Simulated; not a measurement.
# Au2I3: what a guessed cell relaxes into

Where does this trial cell of Au2I3 go when cell and atoms are let free?

Method: DFT PBE, scalar-relativistic, plane waves, PAW.

## (1) The starting structure

The structure is cubic, space group Pm-3m (No. 221). The conventional cell has a = 5.893 Å, b = 5.893 Å, c = 5.893 Å, α = 90.00°, β = 90.00°, γ = 90.00°. Around Au (site symmetry m-3m) lie 12 I at 4.17 Å. Au (site symmetry m-3m) is surrounded by 6 I at 2.95 Å. 

As a file:

```xyz
5
Lattice="5.8928 0.0000 0.0000 0.0000 5.8928 0.0000 0.0000 0.0000 5.8928" Properties=species:S:1:pos:R:3 pbc="T T T"
Au    2.9464    2.9464    2.9464
Au    0.0000    0.0000    0.0000
I     2.9464    0.0000    0.0000
I     0.0000    2.9464    0.0000
I     0.0000    0.0000    2.9464
```

The cell is invented: random cell by space group and Wyckoff sites (Pm-3m, No. 221). Lengths come from tabulated atomic sizes and are only a guess.

## (2) A first look at the guess

File input.yaml:

```yaml
crystal:
  lattice:
    - [5.89281997, 0.0, 0.0]
    - [0.0, 5.89281997, 0.0]
    - [0.0, 0.0, 5.89281997]
  atoms:
    - { symbol: Au, position: [0.5, 0.5, 0.5] }
    - { symbol: Au, position: [0.0, 0.0, 0.0] }
    - { symbol: I, position: [0.5, 0.0, 0.0] }
    - { symbol: I, position: [0.0, 0.5, 0.0] }
    - { symbol: I, position: [0.0, 0.0, 0.5] }
basis:
  ecutwfc: 420
kpoints:
  mp_grid: { grid: [4, 4, 4] }
hamiltonian:
  xc: pbe
scf:
  occupations: { method: gaussian, width: 0.1 }
  lower_state_search: "off"
output:
  forces: true
  stress: true
  eigenvalues: true
```

Run with:

```console
> dft run input.yaml --threads 1 --pin off --max-ram 2048MiB --backend cpu --events-out ev --progress --plain --runs-dir out
```

The program printed, cut to the lines that bear on the results:

```text
[...]
SCF converged after 8 iterations
Free energy (F): -48834.518798 eV
[...]
E sigma→0 (E₀):  -48834.502769 eV
Entropy (-TS):   -0.032057 eV (-6.411 meV/atom)
Fermi energy:    4.989517 eV
[...]
--- Forces (eV/Å), atoms counted from 1 ---
  atom   1  Au     0.00000000     0.00000000    -0.00000000
  atom   2  Au    -0.00000000     0.00000000     0.00000000
  atom   3  I      0.00000000    -0.00000000     0.00000000
  atom   4  I      0.00000000     0.00000000     0.00000000
  atom   5  I      0.00000000     0.00000000     0.00000000
[...]
--- Stress (GPa, compression-positive) ---
       -2.563084      -0.000000       0.000000
        0.000000      -2.563084       0.000000
        0.000000       0.000000      -2.563084
  P = ⅓ Tr σ = -2.5631 GPa (-25.631 kbar)
--- Band table (eV; the first three rows and the last of 10) ---
[...]
```

Wall time 7.3 s (1 thread of Arm Neoverse V1, shared host); peak memory 0.44 GiB.

From the probe: pressure -2.6 GPa, largest force 0.00 eV/Å, gap on this mesh none (metal). A cheap, loose relaxation comes first.

## (3) Rough relaxation on the coarse mesh

Edit input.yaml of step 2 so:

```diff
@@ -24 +24,6 @@
   eigenvalues: true
+relax:
+  adjacent_minimum: "off"
+  f_tol: 0.04
+  max_steps: 70
+  cell: { stress_tol: 0.4 }
```

Run with:

```console
> dft run input.yaml --threads 1 --pin off --max-ram 2048MiB --backend cpu --events-out ev --progress --plain --runs-dir out
```

The program printed:

```text
Warning: RAYON_NUM_THREADS=1 ignored (pool sized by the plan → 1); use --threads N
Engine: dft, aarch64-unknown-linux-gnu
Pseudopotentials: kind: paw
Pseudopotential: Au, paw, valence charge 19, recommended cutoff 420 eV (normal), Au.paw
Pseudopotential: I, paw, valence charge 17, recommended cutoff 420 eV (normal), I.paw
Functional definition: PBE
  parameter kappa = 0.804
  parameter beta = 0.06672455060314922
  exchange = pbe_x(kappa = kappa, mu = beta*pi^2/3)
  correlation = pbe_c(beta = beta)
Crystal: 5 atoms, lattice volume = 204.630 Å³
Basis set: ecut = 420 eV, 3911 PW (Γ), exchange–correlation on 80×80×80 points (8 copies of the dense FFT grid, shifted against one another)
Bands: 54, of which v1, the nominal top of the filled ones, is band 45 counted from 1 (44 counted from 0)
Symmetry: 48 space group operations
Space group: Pm-3m (ITA 221), of the structure as read, at distance tolerance 5.9e-5 Å
k-points: 10 of 64
Non-local potential: Au, projectors of the file, l = 0: 3, l = 1: 2, l = 2: 2, l = 3: 1
Non-local potential: I, projectors of the file, l = 0: 2, l = 1: 2, l = 2: 2, l = 3: 2
PAW form: soft (Blöchl's): semilocal exchange-correlation on the pseudo side does not see the compensation charge
PAW one-centre angular grid: Au, 590 points (default); XC on 64 Gauss nodes
PAW one-centre angular grid: I, 590 points (default); XC on 64 Gauss nodes
Initial density: superposition of atomic densities (neutral atoms: chi_scale 0, normalization atom), corrected by the library's trained network
Initial wavefunctions: pseudopotential atomic-orbital guess
Functional: x = pbe(κ = 0.804, μ = 0.2195149727645171), c = pbe(β = 0.06672455060314922)
SCF iter   1: F=—  HF=-48834.520995 eV  |F-HF|=—  |Δ(HF+E_count)|=         —  Δρ=2.15e-3  dr2=2.45e-2  ethr=1.77e-3  ⟨swp⟩=7.6  Hψ=2263  notcnv=0  defer=11
preconditioner: auto → LDOS  [metal: Δε(μ)=0.084 eV  Ē_g=8.617 eV  σ=0.100 eV  W_gap=0.45  n_scr=32 (ndim 8)  ℏωp=17.0 eV  f_vac=0.133  D(μ)=6.31/eV (n_scr^D=32)  β→1.0]
SCF iter   2: F=—  HF=-48834.520445 eV  |F-HF|=—  |Δ(HF+E_count)|=   5.50e-4  Δρ=1.89e-3  dr2=7.86e-3  ethr=2.76e-5  ⟨swp⟩=2.1  Hψ=1024  notcnv=0  defer=16
SCF iter   3: F=—  HF=-48834.519303 eV  |F-HF|=—  |Δ(HF+E_count)|=   1.14e-3  Δρ=8.39e-4  dr2=2.09e-3  ethr=8.83e-6  ⟨swp⟩=2.0  Hψ=935  notcnv=0  defer=16
SCF iter   4: F=—  HF=-48834.519008 eV  |F-HF|=—  |Δ(HF+E_count)|=   2.95e-4  Δρ=3.34e-4  dr2=5.48e-4  ethr=2.35e-6  ⟨swp⟩=2.0  Hψ=865  notcnv=0  defer=16
SCF iter   5: F=—  HF=-48834.518899 eV  |F-HF|=—  |Δ(HF+E_count)|=   1.09e-4  Δρ=1.22e-4  dr2=5.77e-5  ethr=6.15e-7  ⟨swp⟩=1.9  Hψ=619  notcnv=0  defer=16
SCF iter   6: F=—  HF=-48834.518797 eV  |F-HF|=—  |Δ(HF+E_count)|=   1.02e-4  Δρ=2.55e-5  dr2=1.37e-6  ethr=6.48e-8  ⟨swp⟩=2.0  Hψ=683  notcnv=0  defer=16
SCF iter   7: F=—  HF=-48834.518798 eV  |F-HF|=—  |Δ(HF+E_count)|=   7.15e-7  Δρ=1.01e-5  dr2=3.67e-7  ethr=1.54e-9  ⟨swp⟩=2.0  Hψ=950  notcnv=0  defer=16
SCF iter   8: F=-48834.518798 eV  HF=-48834.518798 eV  |F-HF|=2.02e-8  |Δ(HF+E_count)|=   1.21e-8  Δρ=2.22e-6  dr2=2.69e-8  ethr=1.12e-10  ⟨swp⟩=13.1  Hψ=2616  notcnv=0
SCF 1 converged in 8 iterations: F = -48834.518798 eV  dr2 = 2.69e-8
relax step   1: F+E_penalty+E_count = -48834.51879783 eV  Δ(F+E_penalty+E_count) = +0.000e0 eV  max|allowed force component| = 9.832e-29 eV/Å  Δτ_max = 0.0000 Å  P = -2.563 GPa  Ω = 204.630 Å³  (8 SCF iters, dr2 threshold 1.00e-7 eV, accepted)
Crystal: 5 atoms, lattice volume = 190.894 Å³
Basis set: ecut = 420 eV, 3743 PW (Γ), exchange–correlation on 80×80×80 points (8 copies of the dense FFT grid, shifted against one another)
Initial density: handed on by an earlier stage of this run
Initial wavefunctions: those handed on with the density
iter 1 solved again at ethr=9.41e-5 eV; its pass at ethr=3.10e-3 eV (dr2=8.38e-2 eV) is discarded
SCF iter   1: F=—  HF=-48834.704925 eV  |F-HF|=—  |Δ(HF+E_count)|=         —  Δρ=3.62e-3  dr2=8.71e-2  ethr=9.41e-5  ⟨swp⟩=2.6  Hψ=2446  notcnv=0
preconditioner: auto → LDOS  [insulator: Δε(μ)=0.223 eV  Ē_g=8.866 eV  σ=0.100 eV  W_gap=0.65  n_scr=32 (ndim 8)  ℏωp=17.6 eV  f_vac=0.094  D(μ)=6.54/eV (n_scr^D=56)  ε∞_Penn≈5.0  β→1.0]
SCF iter   2: F=—  HF=-48834.693129 eV  |F-HF|=—  |Δ(HF+E_count)|=   1.18e-2  Δρ=1.73e-3  dr2=1.04e-2  ethr=9.41e-5  ⟨swp⟩=1.0  Hψ=540  notcnv=0
SCF iter   3: F=—  HF=-48834.692332 eV  |F-HF|=—  |Δ(HF+E_count)|=   7.97e-4  Δρ=8.00e-4  dr2=2.31e-3  ethr=1.17e-5  ⟨swp⟩=1.4  Hψ=567  notcnv=0
SCF iter   4: F=—  HF=-48834.692036 eV  |F-HF|=—  |Δ(HF+E_count)|=   2.96e-4  Δρ=2.36e-4  dr2=1.19e-4  ethr=2.60e-6  ⟨swp⟩=2.0  Hψ=695  notcnv=0
SCF iter   5: F=—  HF=-48834.691980 eV  |F-HF|=—  |Δ(HF+E_count)|=   5.63e-5  Δρ=8.08e-5  dr2=9.55e-6  ethr=1.34e-7  ⟨swp⟩=2.2  Hψ=1025  notcnv=0  defer=1
SCF iter   6: F=-48834.691983 eV  HF=-48834.691982 eV  |F-HF|=6.00e-7  |Δ(HF+E_count)|=   2.17e-6  Δρ=1.51e-5  dr2=3.04e-7  ethr=5.62e-10  ⟨swp⟩=8.8  Hψ=2985  notcnv=0
SCF 2 converged in 6 iterations: F = -48834.691983 eV  dr2 = 3.04e-7
relax step   2: F+E_penalty+E_count = -48834.69198274 eV  Δ(F+E_penalty+E_count) = -1.732e-1 eV  max|allowed force component| = 3.492e-29 eV/Å  Δτ_max = 0.0000 Å  P = -1.332 GPa  Ω = 190.894 Å³  energy of the carried Pulay correction = +1.698e-3 eV  (6 SCF iters, dr2 threshold 5.00e-7 eV, accepted)
Crystal: 5 atoms, lattice volume = 177.987 Å³
Basis set: ecut = 420 eV, 3431 PW (Γ), exchange–correlation on 80×80×80 points (8 copies of the dense FFT grid, shifted against one another)
iter 1 solved again at ethr=9.17e-5 eV; its pass at ethr=3.10e-3 eV (dr2=8.16e-2 eV) is discarded
SCF iter   1: F=—  HF=-48834.745036 eV  |F-HF|=—  |Δ(HF+E_count)|=         —  Δρ=3.70e-3  dr2=8.50e-2  ethr=9.17e-5  ⟨swp⟩=2.2  Hψ=2470  notcnv=0
preconditioner: auto → LDOS  [insulator: Δε(μ)=0.244 eV  Ē_g=9.114 eV  σ=0.100 eV  W_gap=0.63  n_scr=32 (ndim 8)  ℏωp=18.3 eV  f_vac=0.073  D(μ)=6.26/eV (n_scr^D=56)  ε∞_Penn≈5.0  β→1.0]
SCF iter   2: F=—  HF=-48834.732322 eV  |F-HF|=—  |Δ(HF+E_count)|=   1.27e-2  Δρ=1.90e-3  dr2=1.09e-2  ethr=9.17e-5  ⟨swp⟩=1.4  Hψ=544  notcnv=0
SCF iter   3: F=—  HF=-48834.731499 eV  |F-HF|=—  |Δ(HF+E_count)|=   8.24e-4  Δρ=1.01e-3  dr2=3.38e-3  ethr=1.23e-5  ⟨swp⟩=1.3  Hψ=582  notcnv=0
SCF iter   4: F=—  HF=-48834.730973 eV  |F-HF|=—  |Δ(HF+E_count)|=   5.25e-4  Δρ=2.68e-4  dr2=9.11e-5  ethr=3.80e-6  ⟨swp⟩=2.0  Hψ=690  notcnv=0
SCF iter   5: F=—  HF=-48834.730945 eV  |F-HF|=—  |Δ(HF+E_count)|=   2.85e-5  Δρ=7.29e-5  dr2=6.34e-6  ethr=1.02e-7  ⟨swp⟩=2.0  Hψ=1003  notcnv=0
SCF iter   6: F=—  HF=-48834.730949 eV  |F-HF|=—  |Δ(HF+E_count)|=   3.69e-6  Δρ=2.18e-5  dr2=6.18e-7  ethr=7.12e-9  ⟨swp⟩=2.0  Hψ=957  notcnv=0
SCF iter   7: F=-48834.730949 eV  HF=-48834.730949 eV  |F-HF|=1.51e-8  |Δ(HF+E_count)|=   5.49e-7  Δρ=5.84e-6  dr2=6.11e-8  ethr=5.62e-10  ⟨swp⟩=10.1  Hψ=2483  notcnv=0
SCF 3 converged in 7 iterations: F = -48834.730949 eV  dr2 = 6.11e-8
relax step   3: F+E_penalty+E_count = -48834.73094918 eV  Δ(F+E_penalty+E_count) = -3.897e-2 eV  max|allowed force component| = 2.860e-28 eV/Å  Δτ_max = 0.0000 Å  P = +0.551 GPa  Ω = 177.987 Å³  energy of the carried Pulay correction = +3.406e-3 eV  (7 SCF iters, dr2 threshold 5.00e-7 eV, accepted)
Crystal: 5 atoms, lattice volume = 181.202 Å³
Basis set: ecut = 420 eV, 3575 PW (Γ), exchange–correlation on 80×80×80 points (8 copies of the dense FFT grid, shifted against one another)
iter 1 solved again at ethr=6.91e-6 eV; its pass at ethr=3.10e-3 eV (dr2=6.15e-3 eV) is discarded
SCF iter   1: F=—  HF=-48834.736934 eV  |F-HF|=—  |Δ(HF+E_count)|=         —  Δρ=9.99e-4  dr2=6.42e-3  ethr=6.91e-6  ⟨swp⟩=2.0  Hψ=2527  notcnv=0
preconditioner: auto → LDOS  [insulator: Δε(μ)=0.098 eV  Ē_g=9.040 eV  σ=0.100 eV  W_gap=0.51  n_scr=32 (ndim 8)  ℏωp=18.1 eV  f_vac=0.077  D(μ)=6.11/eV (n_scr^D=32)  ε∞_Penn≈5.0  β→1.0]
SCF iter   2: F=—  HF=-48834.735983 eV  |F-HF|=—  |Δ(HF+E_count)|=   9.51e-4  Δρ=4.61e-4  dr2=7.85e-4  ethr=6.91e-6  ⟨swp⟩=1.0  Hψ=540  notcnv=0
SCF iter   3: F=—  HF=-48834.735933 eV  |F-HF|=—  |Δ(HF+E_count)|=   5.07e-5  Δρ=2.10e-4  dr2=1.22e-4  ethr=8.82e-7  ⟨swp⟩=2.1  Hψ=666  notcnv=0
SCF iter   4: F=—  HF=-48834.735936 eV  |F-HF|=—  |Δ(HF+E_count)|=   3.21e-6  Δρ=1.70e-4  dr2=5.44e-5  ethr=1.37e-7  ⟨swp⟩=2.0  Hψ=972  notcnv=0
SCF iter   5: F=—  HF=-48834.735920 eV  |F-HF|=—  |Δ(HF+E_count)|=   1.57e-5  Δρ=2.03e-5  dr2=1.12e-6  ethr=6.11e-8  ⟨swp⟩=2.0  Hψ=967  notcnv=0
SCF iter   6: F=-48834.735921 eV  HF=-48834.735921 eV  |F-HF|=2.95e-8  |Δ(HF+E_count)|=   3.19e-7  Δρ=3.82e-6  dr2=2.37e-8  ethr=5.62e-10  ⟨swp⟩=8.3  Hψ=2416  notcnv=0
SCF 4 converged in 6 iterations: F = -48834.735921 eV  dr2 = 2.37e-8
relax step   4: F+E_penalty+E_count = -48834.73592065 eV  Δ(F+E_penalty+E_count) = -4.971e-3 eV  max|allowed force component| = 1.769e-28 eV/Å  Δτ_max = 0.0000 Å  P = -0.002 GPa  Ω = 181.202 Å³  energy of the carried Pulay correction = +2.970e-3 eV  (6 SCF iters, dr2 threshold 5.00e-7 eV, accepted)
Initial wavefunctions: pseudopotential atomic-orbital guess (no wavefunctions were taken with the density)
iter 1 solved again at ethr=3.52e-7 eV; its pass at ethr=3.10e-3 eV (dr2=3.13e-4 eV) is discarded
SCF iter   1: F=—  HF=-48834.732693 eV  |F-HF|=—  |Δ(HF+E_count)|=         —  Δρ=1.60e-4  dr2=7.44e-6  ethr=3.52e-7  ⟨swp⟩=3.3  Hψ=3663  notcnv=0
preconditioner: auto → LDOS  [metal: Δε(μ)=0.071 eV  Ē_g=9.034 eV  σ=0.100 eV  W_gap=0.38  n_scr=32 (ndim 8)  ℏωp=18.1 eV  f_vac=0.075  D(μ)=6.32/eV (n_scr^D=56)  β→1.0]
SCF iter   2: F=—  HF=-48834.732707 eV  |F-HF|=—  |Δ(HF+E_count)|=   1.33e-5  Δρ=3.91e-5  dr2=1.94e-6  ethr=8.36e-9  ⟨swp⟩=2.0  Hψ=989  notcnv=0
SCF iter   3: F=—  HF=-48834.732706 eV  |F-HF|=—  |Δ(HF+E_count)|=   8.01e-7  Δρ=1.25e-5  dr2=3.07e-7  ethr=2.18e-9  ⟨swp⟩=2.0  Hψ=989  notcnv=0
SCF iter   4: F=—  HF=-48834.732706 eV  |F-HF|=—  |Δ(HF+E_count)|=   6.69e-8  Δρ=2.53e-6  dr2=7.27e-9  ethr=3.45e-10  ⟨swp⟩=2.0  Hψ=969  notcnv=0
SCF iter   5: F=-48834.732706 eV  HF=-48834.732706 eV  |F-HF|=1.18e-9  |Δ(HF+E_count)|=   1.59e-9  Δρ=8.89e-7  dr2=2.09e-9  ethr=3.60e-12  ⟨swp⟩=9.6  Hψ=2390  notcnv=0
SCF 5 converged in 5 iterations: F = -48834.732706 eV  dr2 = 2.09e-9
relax step   5: F+E_penalty+E_count = -48834.73270563 eV  Δ(F+E_penalty+E_count) = +3.215e-3 eV  max|allowed force component| = 8.141e-29 eV/Å  Δτ_max = 0.0000 Å  P = -0.002 GPa  Ω = 181.202 Å³  stress off target by 1.70e-3 GPa  SCF on the basis re-selected at this cell (its energy is not comparable with the rows above)  (5 SCF iters)
basis re-selected at this cell: Δ(F+E_penalty+E_count) = +3.215e-3 eV, ΔP = -0.000 GPa vs the last step (what re-selecting the basis moved, of the pressure what is left beyond the Pulay correction that the steps carried, after the strain that the cell walked since its last selection, with what the two solves' SCF thresholds leave and, on support functions, any second-order correction that the steps lacked; it is no measure of the basis error at this ecutwfc). This SCF's stress stands 1.70e-3 GPa from its target on what of the cell is left free (relax.cell.stress_tol is 4.00e-1 GPa) and its largest allowed force component is 8.14e-29 eV/Å (relax.f_tol is 4.00e-2 eV/Å): within both
SCF converged after 5 iterations
Free energy (F): -48834.732706 eV
Harris-Foulkes:  -48834.732706 eV  (|F-HF|=1.18e-9)
Internal energy: -48834.701083 eV  (E = F + TS)
E sigma→0 (E₀):  -48834.716894 eV
Entropy (-TS):   -0.031623 eV (-6.325 meV/atom)
Fermi energy:    6.575232 eV
--- Per-component energies (eV) ---
  E_band       = -1995.914921
  E_kinetic    = 1774.965650
  E_local      = -11971.407425  (includes V_loc(G=0)·N_el)
  E_nonlocal   = -121.857811
  E_hartree    = 5611.334392
  E_xc         = -834.476011
  E_vxc        = -928.053723  (∫ρ·V_xc dr)
  E_paw        = -33862.214639  (= ΣΔE_a)
  E_vpaw       = -1972.232236  (= ΣTr[D̂ρ^β])
  E_aug_tail   = 0.002823  (compensation charges beyond the density's cutoff)
  E_ewald      = -9431.048061
  E_smearing   = -0.031623  (= −TS)
  E_closure    = 0.000000  (closes the sum)
  Σ components = -48834.732706   (vs F -48834.732706, Δ=0.00e0)
--- Forces (eV/Å), atoms counted from 1 ---
  atom   1  Au     0.00000000    -0.00000000     0.00000000
  atom   2  Au    -0.00000000     0.00000000     0.00000000
  atom   3  I     -0.00000000     0.00000000     0.00000000
  atom   4  I      0.00000000     0.00000000     0.00000000
  atom   5  I     -0.00000000    -0.00000000    -0.00000000
  max |Σ_I F_I| component: 9.78e-29 eV/Å
--- Stress (GPa, compression-positive) ---
       -0.001695      -0.000000       0.000000
       -0.000000      -0.001695       0.000000
        0.000000       0.000000      -0.001695
  P = ⅓ Tr σ = -0.0017 GPa (-0.017 kbar)
--- Band table (eV; the first three rows and the last of 10) ---
  k-point 0: bands = ["-98.7650", "-96.4967", "-50.2131", "-50.2131", "-50.2131", "-48.0217", "-48.0217", "-48.0217", "-38.0197", "-38.0188", "-38.0188", "-37.9478", "-37.9478", "-37.9478", "-37.9456", "-37.9456", "-37.9456", "-37.7355", "-37.7355", "-37.7345", "-37.7341", "-37.7341", "-37.7341", "-6.1411", "-5.2283", "-5.2283", "2.7284", "2.7284", "2.7284", "2.9989", "2.9989", "2.9989", "3.0751", "3.0751", "4.8193", "4.8193", "4.8264", "4.8264", "4.8264", "5.5017", "5.5017", "5.5017", "5.6333", "5.7710", "5.7710", "5.7710", "6.4130", "12.8730", "12.8730", "13.4000", "13.4000", "13.4000", "13.6505", "13.6505"]
  k-point 1: bands = ["-98.7650", "-96.4967", "-50.2132", "-50.2131", "-50.2131", "-48.0217", "-48.0217", "-48.0217", "-38.0195", "-38.0188", "-38.0186", "-37.9478", "-37.9475", "-37.9475", "-37.9459", "-37.9459", "-37.9456", "-37.7355", "-37.7354", "-37.7347", "-37.7341", "-37.7341", "-37.7341", "-6.0219", "-5.2839", "-5.2244", "1.6297", "2.5784", "2.5784", "2.7302", "3.0771", "3.1496", "3.1496", "3.9044", "4.6468", "4.7724", "4.7724", "4.7908", "4.8256", "4.8513", "5.5712", "5.5712", "5.6012", "5.8029", "5.8029", "6.4438", "8.2176", "11.5798", "12.6012", "12.6012", "13.5696", "13.8004", "13.9566", "14.5623"]
  k-point 2: bands = ["-98.7650", "-96.4967", "-50.2133", "-50.2131", "-50.2131", "-48.0217", "-48.0217", "-48.0217", "-38.0194", "-38.0188", "-38.0183", "-37.9478", "-37.9467", "-37.9467", "-37.9467", "-37.9467", "-37.9456", "-37.7355", "-37.7352", "-37.7349", "-37.7341", "-37.7341", "-37.7341", "-5.8665", "-5.3739", "-5.2204", "1.0120", "2.4859", "2.4859", "2.7320", "3.0793", "3.2378", "3.2378", "4.0502", "4.3908", "4.5083", "4.7624", "4.7624", "4.8247", "4.8549", "5.5252", "5.5252", "5.6689", "5.9126", "5.9126", "7.2930", "9.9238", "10.9042", "12.2319", "12.2319", "13.2340", "14.0405", "14.8085", "15.1705"]
  k-point 9: bands = ["-98.7650", "-96.4967", "-50.2133", "-50.2133", "-50.2133", "-48.0217", "-48.0217", "-48.0217", "-38.0183", "-38.0183", "-38.0183", "-37.9468", "-37.9468", "-37.9468", "-37.9466", "-37.9466", "-37.9466", "-37.7352", "-37.7352", "-37.7352", "-37.7344", "-37.7339", "-37.7339", "-5.3444", "-5.3444", "-5.3444", "0.2334", "1.2337", "1.2337", "2.1507", "2.1507", "2.1507", "4.7550", "4.7550", "4.7550", "4.8405", "4.8405", "4.8405", "4.8653", "4.8653", "5.9879", "6.4402", "6.4402", "6.4402", "8.0692", "8.0692", "11.3984", "11.3984", "11.3984", "12.9847", "13.3355", "13.3355", "13.3355", "15.1404"]
--- Relaxed structure (4 steps of the walk, 4 accepted, 1 SCFs on fresh bases) ---
  F+E_penalty+E_count = -48834.73270563 eV   max|allowed force component| = 8.141e-29 eV/Å   (the final SCF, on the basis selected at the relaxed cell)
  cell:  # Å, volume = 181.2016 Å³
    - [5.658751916559385, -3.876937101592014e-34, 1.2839532962581571e-33]
    - [-3.876937101592014e-34, 5.658751916559385, 7.7037197775489426e-34]
    - [2.5679065925163148e-34, 7.7037197775489426e-34, 5.658751916559385]
  atoms:
    - { symbol: Au, position: [0.49999999999999994, 0.49999999999999994, 0.49999999999999994] }
    - { symbol: Au, position: [-1.52519050632245e-35, -5.447108950298088e-37, -1.6341326852994798e-36] }
    - { symbol: I, position: [0.49999999999999994, 2.178843580515568e-36, 2.4511990280284517e-36] }
    - { symbol: I, position: [6.536530741683427e-36, 0.49999999999999994, 1.0894217902657195e-36] }
    - { symbol: I, position: [6.536530741604153e-36, 4.9023980561005764e-36, 0.49999999999999994] }
```

It took 39 s on 1 thread of Arm Neoverse V1, shared host; peak memory 0.45 GiB.

Relaxation path:

```csv
step,E - E(step 1) (eV/cell),largest force component (eV/Å),pressure (GPa),volume (Å³)
1,0.0000,0.0000,-2.56,204.63
2,-0.1732,0.0000,-1.33,190.89
3,-0.2122,0.0000,0.55,177.99
4,-0.2171,0.0000,0.00,181.20
5,-0.2139,0.0000,0.00,181.20
```

Step 1 is the start. Step 5 repeats the geometry before it on a plane-wave basis chosen anew for that cell, so its energy need not be comparable with the rows above.

|  | before | after | change |
| --- | --- | --- | --- |
| a (Å) | 5.893 | 5.659 | -4.0 % |
| b (Å) | 5.893 | 5.659 | -4.0 % |
| c (Å) | 5.893 | 5.659 | -4.0 % |
| volume (Å³/atom) | 40.93 | 36.24 | -11.4 % |
| shortest distance (Å) | 2.946 | 2.829 | -4.0 % |
| space group (0.01 Å) | Pm-3m | Pm-3m | same |

Forces and stress were held to the start's 48 operations: a distortion of lower symmetry was not tested.

(Continued in part 2 of 2.)
